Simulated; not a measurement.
# TmCu: a trial structure relaxed

Aim: relax a trial structure of TmCu and see where it ends.

Computed with an electronic-structure code (DFT PBE, scalar-relativistic, plane waves, PAW; 4f electrons in the core of a trivalent norm-conserving potential, unless a step's input says otherwise).

## (1) The starting structure

It takes space group P4/mmm (No. 123, tetragonal). Conventional cell: a = 2.970 Å, b = 2.970 Å, c = 3.562 Å, α = 90.00°, β = 90.00°, γ = 90.00°. Around Tm (site symmetry 4/mmm) lie 8 Cu at 2.75 Å and 4 Tm at 2.97 Å. Cu (site symmetry 4/mmm) is surrounded by 8 Tm at 2.75 Å and 4 Cu at 2.97 Å.

Coordinates:

```cif
data_structure
_symmetry_space_group_name_H-M 'P4/mmm'
_symmetry_Int_Tables_number 123
_cell_length_a 2.9699
_cell_length_b 2.9699
_cell_length_c 3.5619
_cell_angle_alpha 90.000
_cell_angle_beta 90.000
_cell_angle_gamma 90.000
_cell_volume 31.42
loop_
_atom_site_label
_atom_site_type_symbol
_atom_site_symmetry_multiplicity
_atom_site_Wyckoff_symbol
_atom_site_fract_x
_atom_site_fract_y
_atom_site_fract_z
_atom_site_occupancy
Tm1 Tm 1 a 0.00000 0.00000 0.00000 1
Cu1 Cu 1 d 0.50000 0.50000 0.50000 1
```

A structure generator made this guess: species swapped into a database cell of CdPd (P4/mmm, No. 123), with Tm on the Cd sites and Cu on the Pd sites. The dimensions are guesses.

## (2) A first look at the guess

Contents of input.yaml:

```yaml
crystal:
  lattice:
    - [2.96994214, 0.0, 0.0]
    - [0.0, 2.96994214, 0.0]
    - [0.0, 0.0, 3.56185092]
  atoms:
    - { symbol: Tm, position: [0.0, 0.0, 0.0] }
    - { symbol: Cu, position: [0.5, 0.5, 0.5] }
basis:
  ecutwfc: 690
kpoints:
  mp_grid: { grid: [6, 6, 6] }
hamiltonian:
  xc: pbe
  pseudopotentials:
    kind: paw
    paw: { Tm: "pseudopotentials/pbe/nc/lanthanide_3plus/Tm.nc.paw" }
scf:
  occupations: { method: gaussian, width: 0.1 }
  lower_state_search: "off"
output:
  forces: true
  stress: true
  eigenvalues: true
```

Command:

```sh
$ dft run input.yaml --threads 1 --pin off --max-ram 2560MiB --backend cpu --events-out ev --progress --plain --runs-dir out
```

What it wrote (excerpt; [...] marks lines left out):

```text
Warning: RAYON_NUM_THREADS=1 ignored (pool sized by the plan → 1); use --threads N
Tm: read from a norm-conserving record beside PAW files; such a site has no one-centre terms, and under a hybrid no exact exchange with its core (scaled_semilocal), whatever hamiltonian.pseudopotentials.frozen_core_exchange says
[...]
Pseudopotentials: kind: paw
Pseudopotential: Tm, nc, valence charge 11, recommended cutoff 680.284656 eV (normal), <dir>
Pseudopotential: Cu, paw, valence charge 19, recommended cutoff 420 eV (normal), Cu.paw
Functional definition: PBE
[...]
Crystal: 2 atoms, lattice volume = 31.418 Å³
Basis set: ecut = 690 eV, 1295 PW (Γ), exchange–correlation on 54×54×64 points (8 copies of the dense FFT grid, shifted against one another)
Bands: 19, of which v1, the nominal top of the filled ones, is band 15 counted from 1 (14 counted from 0)
Symmetry: 16 space group operations
Space group: P4/mmm (ITA 123), of the structure as read, at distance tolerance 3.2e-5 Å
k-points: 40 of 216
[...]
SCF iter   1: F=—  HF=-7882.644817 eV  |F-HF|=—  |Δ(HF+E_count)|=         —  Δρ=7.69e-1  dr2=1.52e2  ethr=3.10e-3  ⟨swp⟩=4.4  Hψ=3004  notcnv=0
[...]
SCF iter  11: F=-7872.903777 eV  HF=-7872.903777 eV  |F-HF|=1.72e-10  |Δ(HF+E_count)|=   8.08e-8  Δρ=1.23e-6  dr2=2.73e-10  ethr=3.33e-10  ⟨swp⟩=5.2  Hψ=3505  notcnv=0
[...]
SCF converged after 11 iterations
Free energy (F): -7872.903777 eV
[...]
E sigma→0 (E₀):  -7872.898716 eV
Entropy (-TS):   -0.010121 eV (-5.061 meV/atom)
Fermi energy:    16.925578 eV
[...]
--- Forces (eV/Å), atoms counted from 1 ---
  atom   1  Tm    -0.00000000    -0.00000000     0.00000000
  atom   2  Cu     0.00000000     0.00000000     0.00000000
[...]
--- Stress (GPa, compression-positive) ---
       31.117136       0.000000       0.000000
        0.000000      31.117136       0.000000
        0.000000       0.000000      23.318652
  P = ⅓ Tr σ = 28.5176 GPa (285.176 kbar)
--- Band table (eV; the first three rows and the last of 40) ---
  k-point 0: bands = ["-96.6316", "-54.0297", "-53.9650", "-53.9650", "-35.1210", "-7.9882", "-7.5166", "-7.5166", "8.7607", "11.9759", "12.2495", "13.2508", "13.2508", "13.5835", "17.0450", "17.4001", "21.7018", "23.4274", "23.4274"]
[...]
```

Run time: 7.2 s. Hardware: 1 thread of Intel Xeon at 2.50GHz (Skylake/Cascade Lake), shared host; peak memory 0.34 GiB.

From the probe: pressure 28.5 GPa, largest force 0.00 eV/Å, gap on this mesh none (metal). A guess like this is first relaxed loosely on the coarse mesh.

## (3) Rough relaxation on the coarse mesh

input.yaml, as its differences from that of step 2:

```diff
@@ -24 +24,6 @@
   eigenvalues: true
+relax:
+  adjacent_minimum: "off"
+  f_tol: 0.04
+  max_steps: 70
+  cell: { stress_tol: 0.4 }
```

Command:

```sh
$ dft run input.yaml --threads 1 --pin off --max-ram 2560MiB --backend cpu --events-out ev --progress --plain --runs-dir out
```

What it wrote:

```text
Warning: RAYON_NUM_THREADS=1 ignored (pool sized by the plan → 1); use --threads N
Tm: read from a norm-conserving record beside PAW files; such a site has no one-centre terms, and under a hybrid no exact exchange with its core (scaled_semilocal), whatever hamiltonian.pseudopotentials.frozen_core_exchange says
Engine: dft, x86_64-unknown-linux-gnu
[... 4 set-up lines as earlier in the session ...]
  parameter kappa = 0.804
  parameter beta = 0.06672455060314922
  exchange = pbe_x(kappa = kappa, mu = beta*pi^2/3)
  correlation = pbe_c(beta = beta)
Crystal: 2 atoms, lattice volume = 31.418 Å³
Basis set: ecut = 690 eV, 1295 PW (Γ), exchange–correlation on 54×54×64 points (8 copies of the dense FFT grid, shifted against one another)
Bands: 19, of which v1, the nominal top of the filled ones, is band 15 counted from 1 (14 counted from 0)
[... 2 set-up lines as earlier in the session ...]
k-points: 40 of 216
Non-local potential: Tm, projectors of the file, l = 0: 2, l = 1: 2, l = 2: 2, l = 3: 1
Non-local potential: Cu, projectors of the file, l = 0: 3, l = 1: 2, l = 2: 3, l = 3: 1
PAW form: soft (Blöchl's): semilocal exchange-correlation on the pseudo side does not see the compensation charge
PAW one-centre angular grid: Cu, 590 points (default); XC on 64 Gauss nodes
Initial density: superposition of atomic densities (chi_scale 0.1, normalization cell, long waves kept (reshape's long-wave potential 0.00 eV rms))
Initial wavefunctions: pseudopotential atomic-orbital guess
Functional: x = pbe(κ = 0.804, μ = 0.2195149727645171), c = pbe(β = 0.06672455060314922)
SCF iter   1: F=—  HF=-7882.644817 eV  |F-HF|=—  |Δ(HF+E_count)|=         —  Δρ=7.69e-1  dr2=1.52e2  ethr=3.10e-3  ⟨swp⟩=4.4  Hψ=3004  notcnv=0
preconditioner: auto → none  [metal: Δε(μ)=0.019 eV  Ē_g=12.276 eV  σ=0.100 eV  W_gap=0.11  n_scr=6 (ndim 8)  ℏωp=29.6 eV  f_vac=0.000  D(μ)=4.14/eV (n_scr^D=64)  sad-step TF]
SCF iter   2: F=—  HF=-7877.250163 eV  |F-HF|=—  |Δ(HF+E_count)|=    5.39e0  Δρ=4.93e-1  dr2=6.04e1  ethr=3.10e-3  ⟨swp⟩=2.2  Hψ=1451  notcnv=0  defer=1
SCF iter   3: F=—  HF=-7874.187355 eV  |F-HF|=—  |Δ(HF+E_count)|=    3.06e0  Δρ=2.02e-1  dr2=1.24e1  ethr=3.10e-3  ⟨swp⟩=2.1  Hψ=1746  notcnv=0  defer=2
SCF iter   4: F=—  HF=-7873.146310 eV  |F-HF|=—  |Δ(HF+E_count)|=    1.04e0  Δρ=9.53e-2  dr2=2.36e0  ethr=3.10e-3  ⟨swp⟩=2.0  Hψ=1267  notcnv=0  defer=2
SCF iter   5: F=—  HF=-7872.940694 eV  |F-HF|=—  |Δ(HF+E_count)|=   2.06e-1  Δρ=2.92e-2  dr2=2.61e-1  ethr=3.10e-3  ⟨swp⟩=2.1  Hψ=1177  notcnv=0  defer=2
SCF iter   6: F=—  HF=-7872.907667 eV  |F-HF|=—  |Δ(HF+E_count)|=   3.30e-2  Δρ=1.06e-2  dr2=2.84e-2  ethr=8.70e-4  ⟨swp⟩=2.0  Hψ=1030  notcnv=0  defer=2
SCF iter   7: F=—  HF=-7872.904585 eV  |F-HF|=—  |Δ(HF+E_count)|=   3.08e-3  Δρ=4.29e-3  dr2=5.43e-3  ethr=9.46e-5  ⟨swp⟩=1.1  Hψ=906  notcnv=0  defer=2
SCF iter   8: F=—  HF=-7872.903819 eV  |F-HF|=—  |Δ(HF+E_count)|=   7.65e-4  Δρ=1.19e-3  dr2=3.91e-4  ethr=1.81e-5  ⟨swp⟩=1.2  Hψ=781  notcnv=0  defer=2
SCF iter   9: F=—  HF=-7872.903777 eV  |F-HF|=—  |Δ(HF+E_count)|=   4.25e-5  Δρ=4.20e-4  dr2=5.05e-5  ethr=1.30e-6  ⟨swp⟩=1.6  Hψ=845  notcnv=0  defer=2
SCF iter  10: F=—  HF=-7872.903777 eV  |F-HF|=—  |Δ(HF+E_count)|=   2.59e-7  Δρ=5.10e-5  dr2=7.30e-7  ethr=1.68e-7  ⟨swp⟩=2.0  Hψ=1008  notcnv=0  defer=2
SCF iter  11: F=-7872.903777 eV  HF=-7872.903777 eV  |F-HF|=1.72e-10  |Δ(HF+E_count)|=   8.04e-8  Δρ=1.23e-6  dr2=2.72e-10  ethr=3.33e-10  ⟨swp⟩=5.2  Hψ=3507  notcnv=0
SCF 1 converged in 11 iterations: F = -7872.903777 eV  dr2 = 2.72e-10
relax step   1: F+E_penalty+E_count = -7872.90377661 eV  Δ(F+E_penalty+E_count) = +0.000e0 eV  max|allowed force component| = 4.595e-29 eV/Å  Δτ_max = 0.0000 Å  P = +28.518 GPa  Ω = 31.418 Å³  (11 SCF iters, dr2 threshold 1.00e-7 eV, accepted)
Crystal: 2 atoms, lattice volume = 35.714 Å³
Basis set: ecut = 690 eV, 1487 PW (Γ), exchange–correlation on 54×54×64 points (8 copies of the dense FFT grid, shifted against one another)
Initial density: handed on by an earlier stage of this run
Initial wavefunctions: those handed on with the density
SCF iter   1: F=—  HF=-7873.622071 eV  |F-HF|=—  |Δ(HF+E_count)|=         —  Δρ=6.00e-2  dr2=1.16e0  ethr=3.10e-3  ⟨swp⟩=4.5  Hψ=3136  notcnv=0
preconditioner: auto → Kerker (q_TF=auto, 2.650 Å⁻¹)  [metal: Δε(μ)=0.073 eV  Ē_g=13.060 eV  σ=0.100 eV  W_gap=0.38  n_scr=14 (ndim 8)  ℏωp=27.8 eV  f_vac=0.000  D(μ)=2.02/eV (n_scr^D=18)]
SCF iter   2: F=—  HF=-7873.566799 eV  |F-HF|=—  |Δ(HF+E_count)|=   5.53e-2  Δρ=5.54e-2  dr2=5.06e-1  ethr=3.10e-3  ⟨swp⟩=2.0  Hψ=1490  notcnv=0  defer=3
SCF iter   3: F=—  HF=-7873.427647 eV  |F-HF|=—  |Δ(HF+E_count)|=   1.39e-1  Δρ=1.02e-2  dr2=6.96e-2  ethr=1.69e-3  ⟨swp⟩=2.0  Hψ=1465  notcnv=0  defer=2
SCF iter   4: F=—  HF=-7873.411092 eV  |F-HF|=—  |Δ(HF+E_count)|=   1.66e-2  Δρ=8.35e-3  dr2=1.10e-2  ethr=2.32e-4  ⟨swp⟩=2.0  Hψ=1218  notcnv=0  defer=2
SCF iter   5: F=—  HF=-7873.416064 eV  |F-HF|=—  |Δ(HF+E_count)|=   4.97e-3  Δρ=7.14e-3  dr2=1.91e-2  ethr=3.67e-5  ⟨swp⟩=2.0  Hψ=1387  notcnv=0  defer=2
SCF iter   6: F=—  HF=-7873.414598 eV  |F-HF|=—  |Δ(HF+E_count)|=   1.47e-3  Δρ=5.39e-3  dr2=1.03e-2  ethr=3.67e-5  ⟨swp⟩=1.0  Hψ=782  notcnv=0  defer=2
SCF iter   7: F=—  HF=-7873.413184 eV  |F-HF|=—  |Δ(HF+E_count)|=   1.41e-3  Δρ=2.14e-3  dr2=1.56e-3  ethr=3.44e-5  ⟨swp⟩=1.0  Hψ=759  notcnv=0  defer=2
SCF iter   8: F=—  HF=-7873.412955 eV  |F-HF|=—  |Δ(HF+E_count)|=   2.29e-4  Δρ=4.66e-4  dr2=7.16e-5  ethr=5.22e-6  ⟨swp⟩=1.4  Hψ=781  notcnv=0  defer=2
SCF iter   9: F=—  HF=-7873.412957 eV  |F-HF|=—  |Δ(HF+E_count)|=   2.00e-6  Δρ=8.37e-5  dr2=2.11e-6  ethr=2.39e-7  ⟨swp⟩=1.9  Hψ=896  notcnv=0  defer=2
SCF iter  10: F=-7873.412957 eV  HF=-7873.412957 eV  |F-HF|=1.29e-8  |Δ(HF+E_count)|=   1.88e-7  Δρ=6.94e-6  dr2=1.59e-8  ethr=6.67e-10  ⟨swp⟩=3.4  Hψ=2904  notcnv=0
SCF 2 converged in 10 iterations: F = -7873.412957 eV  dr2 = 1.59e-8
relax step   2: F+E_penalty+E_count = -7873.41295700 eV  Δ(F+E_penalty+E_count) = -5.092e-1 eV  max|allowed force component| = 4.012e-28 eV/Å  Δτ_max = 0.0000 Å  P = +9.773 GPa  Ω = 35.714 Å³  energy of the carried Pulay correction = -8.325e-3 eV  (10 SCF iters, dr2 threshold 2.00e-7 eV, accepted)
Crystal: 2 atoms, lattice volume = 38.091 Å³
Basis set: ecut = 690 eV, 1567 PW (Γ), exchange–correlation on 54×54×64 points (8 copies of the dense FFT grid, shifted against one another)
iter 1 solved again at ethr=1.12e-3 eV; its pass at ethr=3.10e-3 eV (dr2=3.37e-1 eV) is discarded
SCF iter   1: F=—  HF=-7873.677913 eV  |F-HF|=—  |Δ(HF+E_count)|=         —  Δρ=3.10e-2  dr2=3.38e-1  ethr=1.12e-3  ⟨swp⟩=1.0  Hψ=4634  notcnv=0
preconditioner: auto → none  [insulator: Δε(μ)=0.161 eV  Ē_g=12.623 eV  σ=0.100 eV  W_gap=0.66  n_scr=14 (ndim 8)  ℏωp=26.9 eV  f_vac=0.000  D(μ)=0.41/eV (n_scr^D=0)  ε∞_Penn≈5.5]
SCF iter   2: F=—  HF=-7873.621568 eV  |F-HF|=—  |Δ(HF+E_count)|=   5.63e-2  Δρ=7.41e-3  dr2=8.41e-3  ethr=1.12e-3  ⟨swp⟩=2.0  Hψ=1176  notcnv=0
SCF iter   3: F=—  HF=-7873.618042 eV  |F-HF|=—  |Δ(HF+E_count)|=   3.53e-3  Δρ=2.09e-3  dr2=1.56e-3  ethr=2.80e-5  ⟨swp⟩=2.1  Hψ=1675  notcnv=0  defer=2
SCF iter   4: F=—  HF=-7873.617866 eV  |F-HF|=—  |Δ(HF+E_count)|=   1.76e-4  Δρ=5.20e-4  dr2=5.66e-5  ethr=5.19e-6  ⟨swp⟩=2.2  Hψ=946  notcnv=0  defer=2
SCF iter   5: F=—  HF=-7873.617880 eV  |F-HF|=—  |Δ(HF+E_count)|=   1.35e-5  Δρ=1.49e-4  dr2=3.37e-6  ethr=1.89e-7  ⟨swp⟩=2.1  Hψ=1078  notcnv=0  defer=2
SCF iter   6: F=—  HF=-7873.617886 eV  |F-HF|=—  |Δ(HF+E_count)|=   6.18e-6  Δρ=3.15e-5  dr2=3.05e-7  ethr=1.12e-8  ⟨swp⟩=2.0  Hψ=1343  notcnv=0  defer=2
SCF iter   7: F=-7873.617886 eV  HF=-7873.617886 eV  |F-HF|=1.99e-8  |Δ(HF+E_count)|=   2.75e-8  Δρ=8.22e-6  dr2=2.03e-8  ethr=6.67e-10  ⟨swp⟩=4.9  Hψ=2957  notcnv=0
SCF 3 converged in 7 iterations: F = -7873.617886 eV  dr2 = 2.03e-8
relax step   3: F+E_penalty+E_count = -7873.61788583 eV  Δ(F+E_penalty+E_count) = -2.049e-1 eV  max|allowed force component| = 1.302e-29 eV/Å  Δτ_max = 0.0000 Å  P = +2.694 GPa  Ω = 38.091 Å³  energy of the carried Pulay correction = -1.249e-2 eV  (7 SCF iters, dr2 threshold 2.00e-7 eV, accepted)
[... 11 lines left out ...]
relax step   4: F+E_penalty+E_count = -7873.67241393 eV  Δ(F+E_penalty+E_count) = -5.453e-2 eV  max|allowed force component| = 1.933e-29 eV/Å  Δτ_max = 0.0000 Å  P = -0.347 GPa  Ω = 39.091 Å³  energy of the carried Pulay correction = -1.415e-2 eV  (6 SCF iters, dr2 threshold 2.00e-7 eV, accepted)
[... 12 lines left out ...]
relax step   5: F+E_penalty+E_count = -7873.67376328 eV  Δ(F+E_penalty+E_count) = -1.349e-3 eV  max|allowed force component| = 2.662e-29 eV/Å  Δτ_max = 0.0000 Å  P = +0.168 GPa  Ω = 38.905 Å³  energy of the carried Pulay correction = -1.384e-2 eV  (6 SCF iters, dr2 threshold 2.00e-7 eV, accepted)
[... 11 lines left out ...]
relax step   6: F+E_penalty+E_count = -7873.73654012 eV  Δ(F+E_penalty+E_count) = -6.278e-2 eV  max|allowed force component| = 1.321e-29 eV/Å  Δτ_max = 0.0000 Å  P = +1.789 GPa  Ω = 38.905 Å³  stress off target by 2.28e0 GPa  SCF on the basis re-selected at this cell (its energy is not comparable with the rows above)  (6 SCF iters)
[... 12 lines left out ...]
relax step   7: F+E_penalty+E_count = -7873.74136070 eV  Δ(F+E_penalty+E_count) = -4.821e-3 eV  max|allowed force component| = 1.952e-29 eV/Å  Δτ_max = 0.0000 Å  P = +0.422 GPa  Ω = 39.509 Å³  energy of the carried Pulay correction = -1.047e-3 eV  (6 SCF iters, dr2 threshold 2.00e-7 eV, accepted)
[... 11 lines left out ...]
relax step   8: F+E_penalty+E_count = -7873.74123423 eV  Δ(F+E_penalty+E_count) = +1.265e-4 eV  max|allowed force component| = 6.903e-30 eV/Å  Δτ_max = 0.0000 Å  P = -0.017 GPa  Ω = 39.714 Å³  energy of the carried Pulay correction = -1.432e-3 eV  (6 SCF iters, dr2 threshold 2.00e-7 eV, accepted)
iter 1 solved again at ethr=1.06e-8 eV; its pass at ethr=3.10e-3 eV (dr2=3.17e-6 eV) is discarded
SCF iter   1: F=—  HF=-7873.742665 eV  |F-HF|=—  |Δ(HF+E_count)|=         —  Δρ=1.62e-4  dr2=3.47e-7  ethr=1.06e-8  ⟨swp⟩=3.9  Hψ=5330  notcnv=0
preconditioner: auto → none  [insulator: Δε(μ)=0.433 eV  Ē_g=12.269 eV  σ=0.100 eV  W_gap=0.79  n_scr=6 (ndim 8)  ℏωp=26.4 eV  f_vac=0.000  D(μ)=0.61/eV (n_scr^D=0)  ε∞_Penn≈5.6]
SCF iter   2: F=—  HF=-7873.742699 eV  |F-HF|=—  |Δ(HF+E_count)|=   3.39e-5  Δρ=8.14e-5  dr2=8.76e-8  ethr=1.16e-9  ⟨swp⟩=1.9  Hψ=956  notcnv=0
SCF iter   3: F=—  HF=-7873.742709 eV  |F-HF|=—  |Δ(HF+E_count)|=   9.53e-6  Δρ=3.27e-6  dr2=2.15e-9  ethr=2.92e-10  ⟨swp⟩=2.0  Hψ=1155  notcnv=0
iter 4 did not close the SCF: its close was put off for the readings that it lacked (scf_convergence_deferred on its scf_iter line)
SCF iter   4: F=-7873.742709 eV  HF=-7873.742709 eV  |F-HF|=4.37e-11  |Δ(HF+E_count)|=  1.20e-10  Δρ=5.24e-7  dr2=2.83e-11  ethr=7.17e-12  ⟨swp⟩=2.1  Hψ=1055  notcnv=0
iter 5 did not close the SCF: its close was put off for the readings that it lacked (scf_convergence_deferred on its scf_iter line)
SCF iter   5: F=-7873.742709 eV  HF=-7873.742709 eV  |F-HF|=1.82e-12  |Δ(HF+E_count)|=  5.64e-11  Δρ=1.34e-7  dr2=1.90e-12  ethr=1.00e-12  ⟨swp⟩=1.0  Hψ=761  notcnv=0
iter 6 did not close the SCF: its close was put off for the readings that it lacked (scf_convergence_deferred on its scf_iter line)
SCF iter   6: F=-7873.742709 eV  HF=-7873.742709 eV  |F-HF|=9.09e-13  |Δ(HF+E_count)|=  8.19e-12  Δρ=2.52e-8  dr2=1.08e-13  ethr=1.00e-12  ⟨swp⟩=1.0  Hψ=760  notcnv=0
iter 7 did not close the SCF: its close was put off for the readings that it lacked (scf_convergence_deferred on its scf_iter line)
SCF iter   7: F=-7873.742709 eV  HF=-7873.742709 eV  |F-HF|=4.55e-12  |Δ(HF+E_count)|=    0.00e0  Δρ=5.19e-9  dr2=3.55e-15  ethr=1.00e-12  ⟨swp⟩=1.0  Hψ=760  notcnv=0
SCF iter   8: F=-7873.742709 eV  HF=-7873.742709 eV  |F-HF|=9.09e-13  |Δ(HF+E_count)|=  9.09e-13  Δρ=5.94e-10  dr2=1.62e-16  ethr=1.00e-12  ⟨swp⟩=1.5  Hψ=1700  notcnv=0
SCF 9 converged in 8 iterations: F = -7873.742709 eV  dr2 = 1.62e-16
relax step   9: F+E_penalty+E_count = -7873.74270876 eV  Δ(F+E_penalty+E_count) = -1.475e-3 eV  max|allowed force component| = 6.903e-30 eV/Å  Δτ_max = 0.0000 Å  P = -0.010 GPa  Ω = 39.714 Å³  stress off target by 4.86e-2 GPa  SCF on the basis re-selected at this cell (its energy is not comparable with the rows above)  (8 SCF iters)
basis re-selected at this cell: Δ(F+E_penalty+E_count) = -1.475e-3 eV, ΔP = +0.007 GPa vs the last step (what re-selecting the basis moved, of the pressure what is left beyond the Pulay correction that the steps carried, after the strain that the cell walked since its last selection, with what the two solves' SCF thresholds leave and, on support functions, any second-order correction that the steps lacked; it is no measure of the basis error at this ecutwfc). This SCF's stress stands 4.86e-2 GPa from its target on what of the cell is left free (relax.cell.stress_tol is 4.00e-1 GPa) and its largest allowed force component is 6.90e-30 eV/Å (relax.f_tol is 4.00e-2 eV/Å): within both
SCF converged after 8 iterations
Free energy (F): -7873.742709 eV
Harris-Foulkes:  -7873.742709 eV  (|F-HF|=9.09e-13)
Internal energy: -7873.739670 eV  (E = F + TS)
E sigma→0 (E₀):  -7873.741189 eV
Entropy (-TS):   -0.003039 eV (-1.519 meV/atom)
Fermi energy:    12.720276 eV
--- Per-component energies (eV) ---
  E_band       = -559.295243
  E_kinetic    = 611.786303
  E_local      = -5621.728746  (includes V_loc(G=0)·N_el)
  E_nonlocal   = 368.948541
  E_hartree    = 2428.232349
  E_xc         = -406.825351
  E_vxc        = -326.566346  (∫ρ·V_xc dr)
  E_paw        = -1660.784597  (= ΣΔE_a)
  E_vpaw       = -448.199776  (= ΣTr[D̂ρ^β])
  E_aug_tail   = 0.000083  (compensation charges beyond the density's cutoff)
  E_ewald      = -3593.368253
  E_smearing   = -0.003039  (= −TS)
  E_closure    = -0.000000  (closes the sum)
  Σ components = -7873.742709   (vs F -7873.742709, Δ=0.00e0)
--- Forces (eV/Å), atoms counted from 1 ---
  atom   1  Tm    -0.00000000    -0.00000000     0.00000000
  atom   2  Cu    -0.00000000     0.00000000     0.00000000
  max |Σ_I F_I| component: 1.30e-29 eV/Å
--- Stress (GPa, compression-positive) ---
        0.009711       0.000000       0.000000
        0.000000       0.009711       0.000000
        0.000000       0.000000      -0.048575
  P = ⅓ Tr σ = -0.0097 GPa (-0.097 kbar)
--- Band table (eV; the first three rows and the last of 40) ---
  k-point 0: bands = ["-99.9879", "-57.3478", "-57.3475", "-57.3475", "-39.6924", "-12.3569", "-12.3561", "-12.3561", "5.7069", "9.1806", "9.1813", "9.9685", "9.9685", "9.9696", "13.5530", "13.5547", "18.3510", "18.3510", "18.3548"]
  k-point 1: bands = ["-99.9879", "-57.3481", "-57.3475", "-57.3475", "-39.6879", "-12.4591", "-12.3478", "-12.3478", "6.1888", "9.2815", "9.3116", "9.9525", "9.9525", "9.9918", "13.4348", "13.5258", "16.7336", "16.7336", "18.0704"]
  k-point 2: bands = ["-99.9879", "-57.3487", "-57.3475", "-57.3475", "-39.6791", "-12.6567", "-12.3308", "-12.3308", "7.4877", "9.4965", "9.5195", "9.9240", "9.9240", "10.0366", "12.1220", "13.4613", "15.4013", "15.4013", "18.3461"]
  k-point 39: bands = ["-99.9878", "-57.3488", "-57.3485", "-57.3485", "-39.6406", "-12.6479", "-12.6479", "-12.6463", "9.6904", "9.6908", "9.6908", "10.2840", "10.2849", "11.2090", "11.2114", "11.2114", "14.7507", "19.4065", "19.4079"]
--- Relaxed structure (7 steps of the walk, 7 accepted, 2 SCFs on fresh bases) ---
  F+E_penalty+E_count = -7873.74270876 eV   max|allowed force component| = 6.903e-30 eV/Å   (the final SCF, on the basis selected at the relaxed cell)
  cell:  # Å, volume = 39.7137 Å³
    - [3.411092665169212, 1.676767966412227e-33, 0.0]
    - [1.676767966412227e-33, 3.411092665169212, 0.0]
    - [0.0, 0.0, 3.4131380983656463]
  atoms:
    - { symbol: Tm, position: [3.495679584674482e-35, -5.572822526292652e-36, 0.0] }
    - { symbol: Cu, position: [0.5, 0.5, 0.5] }
```

It took 59 s on 1 thread of Intel Xeon at 2.50GHz (Skylake/Cascade Lake), shared host; peak memory 0.37 GiB.

The steps of the relaxation:

```
step  energy from step 1 (eV/cell)  largest force component (eV/Å)  pressure (GPa)  volume (Å³)
   1                        0.0000                          0.0000           28.52        31.42
   2                       -0.5092                          0.0000            9.77        35.71
   3                       -0.7141                          0.0000            2.69        38.09
   4                       -0.7686                          0.0000           -0.35        39.09
   5                       -0.7700                          0.0000            0.17        38.90
   6                       -0.8328                          0.0000            1.79        38.90
   7                       -0.8376                          0.0000            0.42        39.51
   8                       -0.8375                          0.0000           -0.02        39.71
   9                       -0.8389                          0.0000           -0.01        39.71
```

Step 1 is the start. Steps 6, 9 each repeat the geometry before them on a plane-wave basis chosen anew, so the energy can jump there without any move.

|  | before | after | change |
| --- | --- | --- | --- |
| a (Å) | 2.970 | 3.411 | +14.9 % |
| b (Å) | 2.970 | 3.411 | +14.9 % |
| c (Å) | 3.562 | 3.413 | -4.2 % |
| volume (Å³/atom) | 15.71 | 19.86 | +26.4 % |
| shortest distance (Å) | 2.754 | 2.955 | +7.3 % |
| space group (0.01 Å) | P4/mmm | Pm-3m | changed |

Forces and stress were held to the start's 16 operations: a distortion of lower symmetry was not tested.

(Part 1 of 2 ends here.)
